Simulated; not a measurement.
# TiRu2O6: what a guessed cell relaxes into, part 3 of 3

Where does this trial cell of TiRu2O6 go when cell and atoms are let free?

DFT PBE, scalar-relativistic, plane waves, PAW. The steps go on from the part before.

**4. Full relaxation**

The end of the coarse run is made exact in the group found at a tolerance of 0.06 Å and reduced to its primitive cell. The moments had died out, so spin is switched off.

The input, input.yaml:

```yaml
crystal:
  lattice:
    - [4.0276557856, -2.3790610511, 0.0]
    - [4.0276557856, 2.3790610511, 0.0]
    - [-0.4917731052, 0.0, 5.6906425643]
  atoms:
    - { symbol: Ti, position: [0.401781254, 0.598218746, 0.0] }
    - { symbol: Ru, position: [0.1045571086, 0.3647217591, 0.2798458634] }
    - { symbol: Ru, position: [0.6352782409, 0.8954428914, 0.7201541366] }
    - { symbol: O, position: [0.6725881183, 0.3875839986, 0.2479895489] }
    - { symbol: O, position: [0.9670045057, 0.6893382925, 0.5135445372] }
    - { symbol: O, position: [0.324909842, 0.0291967784, 0.9961380911] }
    - { symbol: O, position: [0.6124160014, 0.3274118817, 0.7520104511] }
    - { symbol: O, position: [0.3106617075, 0.0329954943, 0.4864554628] }
    - { symbol: O, position: [0.9708032216, 0.675090158, 0.0038619089] }
basis:
  ecutwfc: 420
kpoints:
  mp_grid: { grid: [10, 10, 8] }
hamiltonian:
  xc: pbe
scf:
  occupations: { method: gaussian, width: 0.1 }
output:
  forces: true
  stress: true
  eigenvalues: true
relax:
  adjacent_minimum: "off"
  f_tol: 0.01
  max_steps: 80
  cell: { stress_tol: 0.05 }
```

The run is started by

```
dft run input.yaml --threads 4 --pin off --max-ram 8192MiB --backend cpu --events-out ev --progress --plain --runs-dir out
```

Standard output:

```text
Warning: RAYON_NUM_THREADS=4 ignored (pool sized by the plan → 4); use --threads N
Engine: dft, aarch64-unknown-linux-gnu
Pseudopotentials: kind: paw
Pseudopotential: Ti, paw, valence charge 12, recommended cutoff 420 eV (normal), Ti.paw
Pseudopotential: Ru, paw, valence charge 16, recommended cutoff 420 eV (normal), Ru.paw
Pseudopotential: O, paw, valence charge 6, recommended cutoff 420 eV (normal), O.paw
Functional definition: PBE
  parameter kappa = 0.804
  parameter beta = 0.06672455060314922
  exchange = pbe_x(kappa = kappa, mu = beta*pi^2/3)
  correlation = pbe_c(beta = beta)
Crystal: 9 atoms, lattice volume = 109.056 Å³
Basis set: ecut = 420 eV, 2127 PW (Γ), exchange–correlation on 64×64×80 points (8 copies of the dense FFT grid, shifted against one another)
Bands: 49, of which v1, the nominal top of the filled ones, is band 40 counted from 1 (39 counted from 0)
Symmetry: 2 space group operations
Space group: C2 (ITA 5), of the structure as read, at distance tolerance 4.8e-5 Å
k-points: 227 of 800 (time reversal used)
Non-local potential: Ti, projectors of the file, l = 0: 3, l = 1: 2, l = 2: 3, l = 3: 1
Non-local potential: Ru, projectors of the file, l = 0: 3, l = 1: 2, l = 2: 2, l = 3: 1
Non-local potential: O, projectors of the file, l = 0: 2, l = 1: 2, l = 2: 1
PAW form: soft (Blöchl's): semilocal exchange-correlation on the pseudo side does not see the compensation charge
PAW one-centre angular grid: Ti, 590 points (default); XC on 64 Gauss nodes
PAW one-centre angular grid: Ru, 590 points (default); XC on 64 Gauss nodes
PAW one-centre angular grid: O, 110 points (default); XC on 64 Gauss nodes
Initial density: superposition of atomic densities (neutral atoms: chi_scale 0, normalization atom), corrected by the library's trained network
Initial wavefunctions: pseudopotential atomic-orbital guess
Functional: x = pbe(κ = 0.804, μ = 0.2195149727645171), c = pbe(β = 0.06672455060314922)
SCF iter   1: F=—  HF=-17658.800165 eV  |F-HF|=—  |Δ(HF+E_count)|=         —  Δρ=1.60e-2  dr2=1.07e-1  ethr=1.77e-3  ⟨swp⟩=6.0  Hψ=39962  notcnv=0
preconditioner: auto → LDOS  [metal: Δε(μ)=0.004 eV  Ē_g=9.329 eV  σ=0.100 eV  W_gap=0.02  n_scr=22 (ndim 8)  ℏωp=26.6 eV  f_vac=0.069  D(μ)=5.87/eV (n_scr^D=56)  β→1.0]
SCF iter   2: F=—  HF=-17658.793183 eV  |F-HF|=—  |Δ(HF+E_count)|=   6.98e-3  Δρ=9.41e-3  dr2=4.43e-2  ethr=1.34e-4  ⟨swp⟩=2.2  Hψ=23483  notcnv=0  defer=393
SCF iter   3: F=—  HF=-17658.780176 eV  |F-HF|=—  |Δ(HF+E_count)|=   1.30e-2  Δρ=1.91e-3  dr2=2.07e-3  ethr=5.54e-5  ⟨swp⟩=2.0  Hψ=18951  notcnv=0  defer=393
SCF iter   4: F=—  HF=-17658.779798 eV  |F-HF|=—  |Δ(HF+E_count)|=   3.78e-4  Δρ=5.14e-4  dr2=2.01e-4  ethr=2.59e-6  ⟨swp⟩=2.8  Hψ=19815  notcnv=0  defer=393
SCF iter   5: F=—  HF=-17658.779782 eV  |F-HF|=—  |Δ(HF+E_count)|=   1.53e-5  Δρ=2.20e-4  dr2=6.37e-5  ethr=2.51e-7  ⟨swp⟩=2.6  Hψ=17651  notcnv=0  defer=393
SCF iter   6: F=—  HF=-17658.779761 eV  |F-HF|=—  |Δ(HF+E_count)|=   2.15e-5  Δρ=1.02e-4  dr2=1.27e-5  ethr=7.96e-8  ⟨swp⟩=2.1  Hψ=14878  notcnv=0  defer=371
SCF iter   7: F=—  HF=-17658.779759 eV  |F-HF|=—  |Δ(HF+E_count)|=   1.50e-6  Δρ=4.50e-5  dr2=2.07e-6  ethr=1.59e-8  ⟨swp⟩=2.1  Hψ=15041  notcnv=0  defer=352
SCF iter   8: F=—  HF=-17658.779759 eV  |F-HF|=—  |Δ(HF+E_count)|=   8.86e-8  Δρ=1.10e-5  dr2=1.18e-7  ethr=2.59e-9  ⟨swp⟩=2.2  Hψ=15393  notcnv=0  defer=350
SCF iter   9: F=-17658.779759 eV  HF=-17658.779759 eV  |F-HF|=5.99e-9  |Δ(HF+E_count)|=   1.20e-9  Δρ=3.03e-6  dr2=9.63e-9  ethr=1.25e-10  ⟨swp⟩=8.0  Hψ=39995  notcnv=0
SCF 1 converged in 9 iterations: F = -17658.779759 eV  dr2 = 9.63e-9
relax step   1: F+E_penalty+E_count = -17658.77975912 eV  Δ(F+E_penalty+E_count) = +0.000e0 eV  max|allowed force component| = 3.325e-2 eV/Å  Δτ_max = 0.0000 Å  P = +0.019 GPa  Ω = 109.056 Å³  (9 SCF iters, dr2 threshold 1.00e-7 eV, accepted)
Crystal: 9 atoms, lattice volume = 109.041 Å³
Initial density: handed on by an earlier stage of this run
Initial wavefunctions: those handed on with the density
iter 1 solved again at ethr=4.99e-7 eV; its pass at ethr=3.10e-3 eV (dr2=3.99e-4 eV) is discarded
SCF iter   1: F=—  HF=-17658.780213 eV  |F-HF|=—  |Δ(HF+E_count)|=         —  Δρ=1.35e-3  dr2=3.96e-4  ethr=4.99e-7  ⟨swp⟩=2.1  Hψ=47986  notcnv=0
preconditioner: auto → LDOS  [metal: Δε(μ)=0.003 eV  Ē_g=9.335 eV  σ=0.100 eV  W_gap=0.02  n_scr=24 (ndim 8)  ℏωp=26.6 eV  f_vac=0.069  D(μ)=6.16/eV (n_scr^D=58)  β→1.0]
SCF iter   2: F=—  HF=-17658.780237 eV  |F-HF|=—  |Δ(HF+E_count)|=   2.45e-5  Δρ=3.80e-4  dr2=1.02e-4  ethr=4.95e-7  ⟨swp⟩=2.0  Hψ=19561  notcnv=0
SCF iter   3: F=—  HF=-17658.780214 eV  |F-HF|=—  |Δ(HF+E_count)|=   2.33e-5  Δρ=1.55e-4  dr2=2.34e-5  ethr=1.28e-7  ⟨swp⟩=2.0  Hψ=19567  notcnv=0
SCF iter   4: F=—  HF=-17658.780195 eV  |F-HF|=—  |Δ(HF+E_count)|=   1.84e-5  Δρ=4.37e-5  dr2=1.38e-6  ethr=2.92e-8  ⟨swp⟩=2.0  Hψ=14738  notcnv=0
SCF iter   5: F=—  HF=-17658.780195 eV  |F-HF|=—  |Δ(HF+E_count)|=   3.06e-7  Δρ=1.31e-5  dr2=2.52e-7  ethr=1.72e-9  ⟨swp⟩=2.2  Hψ=16351  notcnv=0
SCF iter   6: F=-17658.780195 eV  HF=-17658.780195 eV  |F-HF|=2.04e-8  |Δ(HF+E_count)|=   1.26e-8  Δρ=5.03e-6  dr2=2.74e-8  ethr=8.64e-11  ⟨swp⟩=4.3  Hψ=40042  notcnv=0
SCF 2 converged in 6 iterations: F = -17658.780195 eV  dr2 = 2.74e-8
relax step   2: F+E_penalty+E_count = -17658.78019513 eV  Δ(F+E_penalty+E_count) = -4.360e-4 eV  max|allowed force component| = 1.495e-2 eV/Å  Δτ_max = 0.0046 Å  P = +0.015 GPa  Ω = 109.041 Å³  energy of the carried Pulay correction = +6.401e-5 eV  (6 SCF iters, dr2 threshold 6.91e-8 eV, accepted)
Crystal: 9 atoms, lattice volume = 109.000 Å³
Basis set: ecut = 420 eV, 2129 PW (Γ), exchange–correlation on 64×64×80 points (8 copies of the dense FFT grid, shifted against one another)
iter 1 solved again at ethr=1.12e-7 eV; its pass at ethr=3.10e-3 eV (dr2=8.94e-5 eV) is discarded
SCF iter   1: F=—  HF=-17658.780495 eV  |F-HF|=—  |Δ(HF+E_count)|=         —  Δρ=5.70e-4  dr2=9.17e-5  ethr=1.12e-7  ⟨swp⟩=3.0  Hψ=48732  notcnv=0
preconditioner: auto → LDOS  [metal: Δε(μ)=0.002 eV  Ē_g=9.333 eV  σ=0.100 eV  W_gap=0.01  n_scr=24 (ndim 8)  ℏωp=26.6 eV  f_vac=0.068  D(μ)=6.18/eV (n_scr^D=58)  β→1.0]
SCF iter   2: F=—  HF=-17658.780481 eV  |F-HF|=—  |Δ(HF+E_count)|=   1.34e-5  Δρ=2.48e-4  dr2=3.34e-5  ethr=1.12e-7  ⟨swp⟩=2.0  Hψ=20243  notcnv=0
SCF iter   3: F=—  HF=-17658.780470 eV  |F-HF|=—  |Δ(HF+E_count)|=   1.10e-5  Δρ=7.46e-5  dr2=3.99e-6  ethr=4.17e-8  ⟨swp⟩=2.0  Hψ=19550  notcnv=0
SCF iter   4: F=—  HF=-17658.780473 eV  |F-HF|=—  |Δ(HF+E_count)|=   2.46e-6  Δρ=1.98e-5  dr2=3.50e-7  ethr=4.98e-9  ⟨swp⟩=2.4  Hψ=16241  notcnv=0
SCF iter   5: F=—  HF=-17658.780473 eV  |F-HF|=—  |Δ(HF+E_count)|=   3.57e-8  Δρ=8.08e-6  dr2=9.34e-8  ethr=4.38e-10  ⟨swp⟩=2.2  Hψ=16104  notcnv=0
SCF iter   6: F=—  HF=-17658.780473 eV  |F-HF|=—  |Δ(HF+E_count)|=   5.00e-9  Δρ=4.23e-6  dr2=1.74e-8  ethr=1.17e-10  ⟨swp⟩=2.1  Hψ=14442  notcnv=0
SCF iter   7: F=-17658.780473 eV  HF=-17658.780473 eV  |F-HF|=1.54e-9  |Δ(HF+E_count)|=   2.44e-9  Δρ=1.35e-6  dr2=2.06e-9  ethr=1.75e-11  ⟨swp⟩=4.0  Hψ=36770  notcnv=0
SCF 3 converged in 7 iterations: F = -17658.780473 eV  dr2 = 2.06e-9
relax step   3: F+E_penalty+E_count = -17658.78047252 eV  Δ(F+E_penalty+E_count) = -2.774e-4 eV  max|allowed force component| = 8.348e-3 eV/Å  Δτ_max = 0.0032 Å  P = +0.009 GPa  Ω = 109.000 Å³  energy of the carried Pulay correction = +2.351e-4 eV  (7 SCF iters, dr2 threshold 1.40e-8 eV, accepted)
Initial wavefunctions: pseudopotential atomic-orbital guess (no wavefunctions were taken with the density)
iter 1 solved again at ethr=1.40e-7 eV; its pass at ethr=3.10e-3 eV (dr2=1.12e-4 eV) is discarded
SCF iter   1: F=—  HF=-17658.780218 eV  |F-HF|=—  |Δ(HF+E_count)|=         —  Δρ=4.28e-5  dr2=9.46e-8  ethr=1.40e-7  ⟨swp⟩=3.4  Hψ=70360  notcnv=0
SCF iter   2: F=—  HF=-17658.780228 eV  |F-HF|=—  |Δ(HF+E_count)|=   9.34e-6  Δρ=4.50e-6  dr2=1.15e-8  ethr=1.18e-10  ⟨swp⟩=2.5  Hψ=19373  notcnv=0
SCF iter   3: F=—  HF=-17658.780228 eV  |F-HF|=—  |Δ(HF+E_count)|=  3.46e-10  Δρ=2.29e-6  dr2=3.54e-9  ethr=1.44e-11  ⟨swp⟩=2.0  Hψ=17180  notcnv=0
SCF iter   4: F=—  HF=-17658.780228 eV  |F-HF|=—  |Δ(HF+E_count)|=  1.16e-10  Δρ=4.26e-7  dr2=1.05e-10  ethr=4.43e-12  ⟨swp⟩=2.2  Hψ=15624  notcnv=0
SCF iter   5: F=-17658.780228 eV  HF=-17658.780228 eV  |F-HF|=1.46e-11  |Δ(HF+E_count)|=  7.28e-12  Δρ=1.32e-7  dr2=1.68e-11  ethr=1.00e-12  ⟨swp⟩=4.1  Hψ=39379  notcnv=0
SCF 4 converged in 5 iterations: F = -17658.780228 eV  dr2 = 1.68e-11
relax step   4: F+E_penalty+E_count = -17658.78022768 eV  Δ(F+E_penalty+E_count) = +2.448e-4 eV  max|allowed force component| = 8.389e-3 eV/Å  Δτ_max = 0.0000 Å  P = +0.005 GPa  Ω = 109.000 Å³  stress off target by 3.45e-2 GPa  SCF on the basis re-selected at this cell (its energy is not comparable with the rows above)  (5 SCF iters)
basis re-selected at this cell: Δ(F+E_penalty+E_count) = +2.448e-4 eV, ΔP = -0.004 GPa vs the last step (what re-selecting the basis moved, of the pressure what is left beyond the Pulay correction that the steps carried, after the strain that the cell walked since its last selection, with what the two solves' SCF thresholds leave and, on support functions, any second-order correction that the steps lacked; it is no measure of the basis error at this ecutwfc). This SCF's stress stands 3.45e-2 GPa from its target on what of the cell is left free (relax.cell.stress_tol is 5.00e-2 GPa) and its largest allowed force component is 8.39e-3 eV/Å (relax.f_tol is 1.00e-2 eV/Å): within both
SCF converged after 5 iterations
Free energy (F): -17658.780228 eV
Harris-Foulkes:  -17658.780228 eV  (|F-HF|=1.46e-11)
Internal energy: -17658.749343 eV  (E = F + TS)
E sigma→0 (E₀):  -17658.764786 eV
Entropy (-TS):   -0.030884 eV (-3.432 meV/atom)
Fermi energy:    9.571335 eV
--- Per-component energies (eV) ---
  E_band       = -758.649548
  E_kinetic    = 2336.065198
  E_local      = -7272.942305  (includes V_loc(G=0)·N_el)
  E_nonlocal   = 981.470332
  E_hartree    = 2586.976498
  E_xc         = -913.114093
  E_vxc        = -1154.232765  (∫ρ·V_xc dr)
  E_paw        = -8914.000850  (= ΣΔE_a)
  E_vpaw       = -822.976982  (= ΣTr[D̂ρ^β])
  E_aug_tail   = 0.014048  (compensation charges beyond the density's cutoff)
  E_ewald      = -6463.218171
  E_smearing   = -0.030884  (= −TS)
  E_closure    = -0.000000  (closes the sum)
  Σ components = -17658.780228   (vs F -17658.780228, Δ=0.00e0)
--- Forces (eV/Å), atoms counted from 1 ---
  atom   1  Ti     0.00000000     0.00172476     0.00000000
  atom   2  Ru     0.00642315     0.00798374    -0.00088885
  atom   3  Ru    -0.00642315     0.00798374     0.00088885
  atom   4  O     -0.00635676     0.00299534    -0.00018649
  atom   5  O      0.00358566    -0.00639358    -0.00633579
  atom   6  O     -0.00489915    -0.00544813    -0.00838892
  atom   7  O      0.00635676     0.00299534     0.00018649
  atom   8  O     -0.00358566    -0.00639358     0.00633579
  atom   9  O      0.00489915    -0.00544813     0.00838892
  max |Σ_I F_I| component: 5.33e-7 eV/Å
--- Stress (GPa, compression-positive) ---
       -0.003659       0.000000      -0.034239
        0.000000       0.015444       0.000000
       -0.034239       0.000000       0.003417
  P = ⅓ Tr σ = 0.0051 GPa (0.051 kbar)
--- Band table (eV; the first three rows and the last of 227) ---
  k-point 0: bands = ["-64.2910", "-64.2881", "-47.1650", "-34.4960", "-34.4597", "-34.3694", "-34.3259", "-34.0696", "-34.0648", "-23.6625", "-23.5500", "-23.5296", "-9.8845", "-9.2406", "-8.7344", "-8.1874", "-8.1740", "-8.0871", "1.7859", "2.2749", "3.1234", "3.6532", "4.1273", "4.7294", "4.9259", "4.9341", "5.3811", "5.4359", "5.6909", "5.8445", "6.0391", "6.2040", "6.6267", "6.8414", "7.1991", "7.2769", "8.0773", "8.3577", "8.7220", "9.0420", "9.3230", "9.9116", "10.3363", "10.9535", "11.7420", "12.5121", "12.9051", "13.4283", "13.7126"]
  k-point 1: bands = ["-64.2910", "-64.2882", "-47.1650", "-34.4955", "-34.4600", "-34.3687", "-34.3267", "-34.0695", "-34.0649", "-23.6625", "-23.5500", "-23.5295", "-9.8558", "-9.2329", "-8.7731", "-8.2021", "-8.1709", "-8.0858", "1.8484", "2.3654", "3.1672", "3.6861", "4.0976", "4.6850", "4.8930", "4.9282", "5.2294", "5.2799", "5.6884", "5.9435", "6.0349", "6.1227", "6.5866", "6.8538", "7.1702", "7.2866", "8.1427", "8.3994", "8.7606", "9.1795", "9.3800", "9.8301", "10.3577", "10.9051", "11.7747", "12.5621", "12.9080", "13.4363", "13.6964"]
  k-point 2: bands = ["-64.2909", "-64.2882", "-47.1650", "-34.4942", "-34.4609", "-34.3670", "-34.3288", "-34.0692", "-34.0652", "-23.6626", "-23.5500", "-23.5295", "-9.7768", "-9.2147", "-8.8754", "-8.2253", "-8.1730", "-8.0855", "2.0256", "2.6104", "3.2746", "3.7772", "3.9971", "4.5297", "4.8006", "4.8884", "4.9830", "5.0974", "5.5136", "5.7835", "6.1111", "6.1888", "6.5157", "6.8129", "7.1154", "7.3410", "8.2802", "8.5562", "8.8582", "9.4494", "9.4877", "9.7015", "10.3415", "10.7720", "11.9106", "12.7001", "12.9171", "13.4550", "13.6530"]
  k-point 226: bands = ["-64.2908", "-64.2883", "-47.1650", "-34.4929", "-34.4623", "-34.3638", "-34.3329", "-34.0714", "-34.0656", "-23.6652", "-23.5550", "-23.5322", "-9.4401", "-9.3369", "-8.6807", "-8.3809", "-8.1117", "-8.0651", "2.3833", "3.0077", "3.1117", "3.4601", "3.4771", "3.5474", "3.8289", "4.3087", "4.5459", "4.5949", "4.7347", "5.0453", "6.3860", "6.5148", "6.9073", "7.1242", "7.3174", "7.7157", "8.6050", "8.9315", "9.0759", "9.3832", "9.8936", "10.4139", "11.7140", "11.9272", "12.2501", "12.8856", "12.9063", "13.3144", "14.0243"]
--- Relaxed structure (3 steps of the walk, 3 accepted, 1 SCFs on fresh bases) ---
  F+E_penalty+E_count = -17658.78022768 eV   max|allowed force component| = 8.389e-3 eV/Å   (the final SCF, on the basis selected at the relaxed cell)
  cell:  # Å, volume = 108.9995 Å³
    - [4.0279055840510845, -2.3777137749430284, -0.00873177020521389]
    - [4.0279055840510845, 2.3777137749430284, -0.00873177020521389]
    - [-0.5041406534720081, 2.2630779136545983e-19, 5.691661763984865]
  atoms:
    - { symbol: Ti, position: [0.40135871395108325, 0.5986412860489168, -2.168404344971009e-19] }
    - { symbol: Ru, position: [0.105335501314676, 0.3653564287066435, 0.28004429752210674] }
    - { symbol: Ru, position: [0.6346435712933566, 0.8946644986853242, 0.7199557024778933] }
    - { symbol: O, position: [0.67294826712874, 0.38836936293576646, 0.2478591917314659] }
    - { symbol: O, position: [0.9679991947910376, 0.6895561115861821, 0.5145846369843727] }
    - { symbol: O, position: [0.3251410186792435, 0.02950079263618828, 0.9959164673176089] }
    - { symbol: O, position: [0.6116306370642336, 0.32705173287125994, 0.7521408082685339] }
    - { symbol: O, position: [0.3104438884138177, 0.032000805208962334, 0.48541536301562727] }
    - { symbol: O, position: [0.9704992073638117, 0.6748589813207566, 0.004083532682391266] }
```

Run time: 2.5 min. Hardware: 4 threads of Arm Neoverse V1, shared host; peak memory 1.1 GiB.

The steps of the relaxation:

```csv
step,energy from step 1 (eV/cell),largest force component (eV/Å),pressure (GPa),volume (Å³)
1,0.0000,0.0333,0.02,109.06
2,-0.0004,0.0150,0.02,109.04
3,-0.0007,0.0083,0.01,109.00
4,-0.0005,0.0084,0.01,109.00
```

Step 1 is the start. Step 4 repeats the geometry before it on a plane-wave basis chosen anew for that cell, so its energy need not be comparable with the rows above.

Lengths and angles in the start's conventional setting:

|  | before | after | change |
| --- | --- | --- | --- |
| a (Å) | 8.055 | 8.056 | 0.0 % |
| b (Å) | 4.758 | 4.755 | -0.1 % |
| c (Å) | 5.712 | 5.714 | 0.0 % |
| β (°) | 94.94 | 95.19 | +0.3 % |
| volume (Å³/atom) | 12.12 | 12.11 | -0.1 % |
| shortest distance (Å) | 1.822 | 1.821 | 0.0 % |
| space group (0.01 Å) | C2 | C2 | same |

The run keeps the 2 symmetry operations of the start, so it could not have lowered the symmetry.

**5. Variant: dr2_threshold 1.0e-08**

The input, input.yaml:

```yaml
crystal:
  lattice:
    - [4.0279055841, -2.3777137749, -0.0087317702]
    - [4.0279055841, 2.3777137749, -0.0087317702]
    - [-0.5041406535, 0.0, 5.691661764]
  atoms:
    - { symbol: Ti, position: [0.401358714, 0.598641286, 0.0] }
    - { symbol: Ru, position: [0.1053355013, 0.3653564287, 0.2800442975] }
    - { symbol: Ru, position: [0.6346435713, 0.8946644987, 0.7199557025] }
    - { symbol: O, position: [0.6729482671, 0.3883693629, 0.2478591917] }
    - { symbol: O, position: [0.9679991948, 0.6895561116, 0.514584637] }
    - { symbol: O, position: [0.3251410187, 0.0295007926, 0.9959164673] }
    - { symbol: O, position: [0.6116306371, 0.3270517329, 0.7521408083] }
    - { symbol: O, position: [0.3104438884, 0.0320008052, 0.485415363] }
    - { symbol: O, position: [0.9704992074, 0.6748589813, 0.0040835327] }
basis:
  ecutwfc: 420
kpoints:
  mp_grid: { grid: [10, 10, 8] }
hamiltonian:
  xc: pbe
scf:
  occupations: { method: gaussian, width: 0.1 }
  convergence: { dr2_threshold: 1.0e-08 }
output:
  forces: true
  eigenvalues: true
  stress: true
```

The run is started by

```
dft run input.yaml --threads 4 --pin off --max-ram 8192MiB --backend cpu --events-out ev --progress --plain --runs-dir out
```

Standard output, cut to the lines that bear on the results:

```text
Warning: output.stress: scf.convergence.dr2_threshold = 1e-8 eV is looser than the 9e-10 eV advised for a printed stress (1e-10 eV for each atom of the cell: 9). What an SCF threshold leaves in a stress goes as its square root, and in the free energy as the threshold itself, and one [...]
Warning: RAYON_NUM_THREADS=4 ignored (pool sized by the plan → 4); use --threads N
[...]
Pseudopotentials: kind: paw
Pseudopotential: Ti, paw, valence charge 12, recommended cutoff 420 eV (normal), Ti.paw
Pseudopotential: Ru, paw, valence charge 16, recommended cutoff 420 eV (normal), Ru.paw
[...]
  atom   2  Ru     0.00642912     0.00798296    -0.00088712
  atom   3  Ru    -0.00642912     0.00798296     0.00088712
  atom   4  O     -0.00635853     0.00300156    -0.00018934
  atom   5  O      0.00357861    -0.00639185    -0.00634018
  atom   6  O     -0.00490374    -0.00545117    -0.00839004
  atom   7  O      0.00635853     0.00300156     0.00018934
  atom   8  O     -0.00357861    -0.00639185     0.00634018
[...]
--- Stress (GPa, compression-positive) ---
       -0.003711       0.000000      -0.034227
        0.000000       0.015413      -0.000000
       -0.034226      -0.000000       0.003362
  P = ⅓ Tr σ = 0.0050 GPa (0.050 kbar)
--- Band table (eV; the first three rows and the last of 227) ---
[...]
```

It took 39 s on 4 threads of Arm Neoverse V1, shared host; peak memory 1 GiB.

| run | ending | energy change | pressure (GPa) | gap (eV) | force (eV/Å) | cycles | time |
| --- | --- | --- | --- | --- | --- | --- | --- |
| step 4 | converged | 0 | 0.0 | 0.00 | 0.01 | - | 2.5 min |
| variant | converged | 0.0 meV/atom | 0.0 | 0.00 | 0.01 | 10 | 39 s |

With the changed convergence setting the energy agrees within 0.5 meV/atom.

**6. Results**

The summary covers parts 1 to 3. Changes of volume or cell count from the first structure of part 1.

| quantity | value |
| --- | --- |
| symmetry at the end (tolerance 0.05 Å) | space group C2 (No. 5) |
| conventional cell | a = 8.056 Å, b = 4.755 Å, c = 5.714 Å, α = 90.00°, β = 95.19°, γ = 90.00° |
| volume | 12.11 Å³/atom |
| energy over the elements (uncorrected; H, N, O, F and Cl as molecules) | -1.32 eV/atom |
| gap on the mesh | none (metal) |

What this shows: The space group C2 (No. 5) is kept, and the volume per atom grows by 14.3 % from the first guess. It lies below the elements, which doesn't yet make it stable: competing phases were not computed in this session. No finished test with a distortion of lower symmetry is shown, so the end may be a saddle point. A spin-polarised run here lost its starting moments, which speaks against magnetism, though one start doesn't rule it out. Where forces pass 15 eV/Å atoms stand far too close, the PAW spheres overlap strongly and those numbers are rough. Other magnetic orders were not searched.
